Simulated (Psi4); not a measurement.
# [SiCl3]+ (SMILES Cl[Si+](Cl)Cl) at SVWN5/aug-cc-pVDZ

Aim: the vertical singlet–triplet gap of [SiCl3]+ at SVWN5/aug-cc-pVDZ, from 2 runs. 

The calculation is run with Psi4 1.11.

## 1. Starting point

[SiCl3]+ has 4 atoms, charge +1, and is taken as a singlet. SMILES: `Cl[Si+](Cl)Cl`. Geometry: relaxed at PBE0-D4/def2-TZVP.

Bond lengths: Cl1–Si2 1.947 Å, Si2–Cl3 1.947 Å, Si2–Cl4 1.947 Å. Angles: Cl1–Si2–Cl3 120.0°, Cl1–Si2–Cl4 120.0°, Cl3–Si2–Cl4 120.0°.

## 2. The energy at SVWN5/aug-cc-pVDZ

input.in

```
memory 2.2 GB

molecule {
  1 1
  Cl    -2.94041385    -1.17597657     1.87252962
  Si     0.00000000    -0.00018897    -0.00018897
  Cl     3.34859469    -1.26536061     0.84943189
  Cl    -0.40818084     2.44152615    -2.72177254
  units bohr
  symmetry c1
}

set basis aug-cc-pVDZ
set puream true
set e_convergence 1e-09
set d_convergence 1e-08
set scf_type pk
set dft_radial_points 99
set dft_spherical_points 590

E, wfn = energy('scf', dft_functional={"name": "SVWN5", "x_functionals": {"LDA_X": {}}, "c_functionals": {"LDA_C_VWN": {}}}, return_wfn=True)
oeprop(wfn, 'WIBERG_LOWDIN_INDICES', 'QUADRUPOLE', 'DIPOLE')
print_variables()
```

Command:

```
$ psi4 -n 1 input.in input.out
```

input.out:

```text
[...]
  Running in c1 symmetry.
[...]
  Nuclear repulsion =  330.127151137488966
[...]
  Multiplicity = 1
[...]
  Nalpha       = 32
  Nbeta        = 32
[...]
    Number of basis functions: 108
[...]
   @RKS iter   1: -1664.28297143188001    6.21068e-01   2.55560e-03 DIIS/ADIIS
[...]
   @RKS iter   9: -1664.32261535055159   -5.22959e-12   4.46979e-09 DIIS
[...]
    Orbital Energies [Eh]
    ---------------------
    Doubly Occupied:
       1A   -100.574264     2A   -100.574264     3A   -100.574261
       4A    -65.506410     5A     -9.402359     6A     -9.402319
       7A     -9.402318     8A     -7.260763     9A     -7.260761
      10A     -7.260758    11A     -7.253291    12A     -7.253291
      13A     -7.253288    14A     -7.251144    15A     -7.251142
      16A     -7.251134    17A     -5.391961    18A     -3.836058
      19A     -3.832659    20A     -3.832658    21A     -1.049429
      22A     -1.011232    23A     -1.011229    24A     -0.726884
      25A     -0.637494    26A     -0.637492    27A     -0.590082
      28A     -0.553802    29A     -0.553801    30A     -0.544948
      31A     -0.544946    32A     -0.520513
[...]
  @RKS Final Energy: -1664.32261535055159
   => Energetics <=
    Nuclear Repulsion Energy =            330.1271511374889656
    One-Electron Energy =               -2949.2017686942526780
    Two-Electron Energy =                1054.5577819373972943
    DFT Exchange-Correlation Energy =     -99.8057797311850692
    Empirical Dispersion Energy =           0.0000000000000000
    VV10 Nonlocal Energy =                  0.0000000000000000
    Total Energy =                      -1664.3226153505515867
[...]
 Multipole Moments:
 ------------------------------------------------------------------------------------
     Multipole            Electronic (a.u.)      Nuclear  (a.u.)        Total (a.u.)
 ------------------------------------------------------------------------------------
 L = 1.  Multiply by 2.5417464519 to convert [e a0] to [Debye]
 Dipole X            :          0.0000188            0.0000000            0.0000188
 Dipole Y            :         -0.0000450           -0.0000794           -0.0001244
 Dipole Z            :         -0.0000595           -0.0000794           -0.0001388
 Magnitude           :                                                    0.0001874
 L = 2.  Multiply by 1.3450342976 to convert [e a0^2] to [Debye ang]
 Quadrupole XX       :       -368.4523062          340.4374373          -28.0148689
 Quadrupole XY       :         29.7625658          -30.1904058           -0.4278399
[...]
```

Run time: 17 s. Hardware: 1 thread of Intel Xeon 6975P-C (Granite Rapids), shared host; peak memory 0.71 GiB.

## 3. The triplet: energy and gradient at USVWN5/aug-cc-pVDZ

calc.in

```
memory 2200 mb

molecule {
  1 3
  Cl    -1.556000    -0.622300     0.990900
  Si     0.000000    -0.000100    -0.000100
  Cl     1.772000    -0.669600     0.449500
  Cl    -0.216000     1.292000    -1.440300
  units angstrom
  symmetry c1
}

set basis aug-cc-pVDZ
set reference uks
set puream true
set e_convergence 1e-09
set d_convergence 1e-08
set scf_type pk
set dft_radial_points 99
set dft_spherical_points 590
set maxiter 100

e, wfn = gradient('scf', dft_functional={"name": "SVWN5", "x_functionals": {"LDA_X": {}}, "c_functionals": {"LDA_C_VWN": {}}}, return_wfn=True)
oeprop(wfn, 'DIPOLE', 'WIBERG_LOWDIN_INDICES', 'MAYER_INDICES', title='SCF')
print_variables()
```

Command:

```
$ psi4 calc.in calc.out -n 1
```

calc.out:

```text
[...]
  Running in c1 symmetry.
[...]
  Nuclear repulsion =  330.127150927455659
[...]
  Multiplicity = 3
[...]
  Nalpha       = 33
  Nbeta        = 31
[...]
    Number of basis functions: 108
[...]
   @UKS iter   1: -1664.09227312173107    8.11766e-01   2.62071e-03 DIIS/ADIIS
[...]
   @UKS iter  14: -1664.13928311647874   -3.93356e-11   7.35699e-09 DIIS
[...]
   @S^2 Observed:                2.001711243E+00
[...]
    Orbital Energies [Eh]
    ---------------------
    Alpha Occupied:
       1A   -100.596434     2A   -100.596432     3A   -100.596432
       4A    -65.438275     5A     -9.423281     6A     -9.423238
       7A     -9.423237     8A     -7.279611     9A     -7.279609
      10A     -7.279606    11A     -7.279326    12A     -7.279324
      13A     -7.279316    14A     -7.270502    15A     -7.270501
      16A     -7.270500    17A     -5.334714    18A     -3.777651
      19A     -3.777651    20A     -3.773294    21A     -1.061531
      22A     -1.028192    23A     -1.028192    24A     -0.729443
      25A     -0.646031    26A     -0.646030    27A     -0.591558
      28A     -0.580843    29A     -0.580840    30A     -0.553741
      31A     -0.552774    32A     -0.552774    33A     -0.337757
[...]
  @UKS Final Energy: -1664.13928311647874
   => Energetics <=
    Nuclear Repulsion Energy =            330.1271509274556593
    One-Electron Energy =               -2948.9103733763827222
    Two-Electron Energy =                1054.4305300990263277
    DFT Exchange-Correlation Energy =     -99.7865907665780014
    Empirical Dispersion Energy =           0.0000000000000000
    VV10 Nonlocal Energy =                  0.0000000000000000
    Total Energy =                      -1664.1392831164787367
[...]
  -Total Gradient:
     Atom            X                  Y                   Z
    ------   -----------------  -----------------  -----------------
       1        0.037043483647     0.014789995447    -0.023616917351
       2        0.000009121138     0.000083034115     0.000074482252
       3       -0.042189617183     0.015910115977    -0.010720417014
       4        0.005133063332    -0.030781486646     0.034261687757
[...]
 Multipole Moments:
 ------------------------------------------------------------------------------------
     Multipole            Electronic (a.u.)      Nuclear  (a.u.)        Total (a.u.)
 ------------------------------------------------------------------------------------
 L = 1.  Multiply by 2.5417464519 to convert [e a0] to [Debye]
 Dipole X            :          0.0000464            0.0000000            0.0000464
 Dipole Y            :          0.0004176           -0.0000794            0.0003383
 Dipole Z            :          0.0003793           -0.0000794            0.0002999
 Magnitude           :                                                    0.0004544
[...]
```

It took 61 s on 1 thread of Intel Xeon 6975P-C (Granite Rapids), shared host; peak memory 0.71 GiB.

## 4. Summary of results

At SVWN5/aug-cc-pVDZ:

```
                                        quantity           value
                           singlet: total energy  -1664.32262 Eh
                            singlet: HOMO energy       -14.16 eV
                            singlet: LUMO energy        -9.41 eV
                          singlet: HOMO–LUMO gap         4.75 eV
                           triplet: total energy  -1664.13928 Eh
     triplet: HOMO energy (highest over α and β)        -9.19 eV
                                   triplet: ⟨S²⟩           2.002
               triplet: largest force on an atom      2.384 eV/Å
vertical energy of the triplet above the singlet        4.989 eV
```

What this shows: At this shape the triplet lies 4.99 eV (481 kJ/mol) above the singlet.
